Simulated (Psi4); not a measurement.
**BaS (SMILES [S][Ba]) at HF/def2-TZVPPD (core potential, sweep point 5)**

Aim: the charge distribution of BaS. 

Program for the calculation: Psi4 1.11.

## (1) Starting point

BaS has 2 atoms, charge 0, and is taken as a singlet. SMILES: `[S][Ba]`. The bond length is the measured one.

Bond lengths: S1–Ba2 2.507 Å.

## (2) Energy and one-electron properties at HF/def2-TZVPPD (core potential, sweep point 5)

bas.dat

```
memory 1600 MB

molecule {
  S      0.00000000     0.00000000     0.00000000
  Ba     0.00000000     0.00000000     4.73829928
  units au
  symmetry c1
}

set basis def2-TZVPPD
set puream true
set scf_type pk

E, wfn = energy('scf', return_wfn=True)
oeprop(wfn, 'DIPOLE', 'QUADRUPOLE', 'MULLIKEN_CHARGES', 'LOWDIN_CHARGES', title='SCF')
print_variables()
```

Started as:

```bash
$ psi4 -i bas.dat -o bas.out -n 1
```

bas.out:

```text
Psi4 1.11 release

   => Loading Basis Set <=

    Name: DEF2-TZVPPD
    Role: ORBITAL
    Keyword: BASIS

    !!!  WARNING: ECP capability is in beta. Please check occupations closely.  !!!

         ---------------------------------------------------------
                                   SCF
                              RHF Reference
                        1 Threads,   1525 MiB Core
         ---------------------------------------------------------

  ==> Geometry <==

    Molecular point group: c1
    Full point group: C_inf_v

    Geometry (in Bohr), charge = 0, multiplicity = 1:

[... 91 lines left out ...]
   @RHF iter   1:  -422.47010892150615   -1.73312e-01   5.93175e-03 DIIS/ADIIS
[... 3 lines left out ...]
   @RHF iter   5:  -422.68206745615385   -1.22004e-03   9.31131e-05 DIIS
[... 3 lines left out ...]
   @RHF iter   9:  -422.68259297684091   -7.36938e-07   1.45583e-06 DIIS
[... 30 lines left out ...]
  @RHF Final Energy:  -422.68259305571581
[... 6 lines left out ...]
    Total Energy =                       -422.6825930557157562
[... 34 lines left out ...]
 Dipole X            :         -0.0000002            0.0000000           -0.0000002
[... 41 lines left out ...]
  "SCF TOTAL ENERGY"         =>    -422.682593055716
[... 2 lines left out ...]
  Array Variable Map:
  ----------------------------------------------------------------------------
  "CURRENT DIPOLE"           =>      -0.000000160249 ... 5.095397110182 1 by 3
  "SCF DIPOLE"               =>      -0.000000160249 ... 5.095397110182 1 by 3
  "SCF QUADRUPOLE"           =>     -27.512479277990 ... -42.980382670596 1 by 6
  "SCF TOTAL ENERGIES"       =>    -422.296796779762 ... -422.682593055716 1 by 11

    Psi4 run time: 0:00:02.11
```

It took 3.3 s on 1 thread of Intel Xeon Platinum 8488C (Sapphire Rapids), shared host; peak memory 0.35 GiB.

Atomic charges (e):

| atom | Löwdin | Mulliken |
| --- | --- | --- |
| S1 | -0.964 | -1.230 |
| Ba2 | +0.964 | +1.230 |

## (3) Results

Level: HF/def2-TZVPPD (core potential, sweep point 5).

| quantity | value |
| --- | --- |
| total energy | -422.68259 Eh |
| dipole moment | 12.95 D |
| HOMO energy | -6.71 eV |
| LUMO energy | -0.49 eV |
| HOMO–LUMO gap | 6.22 eV |
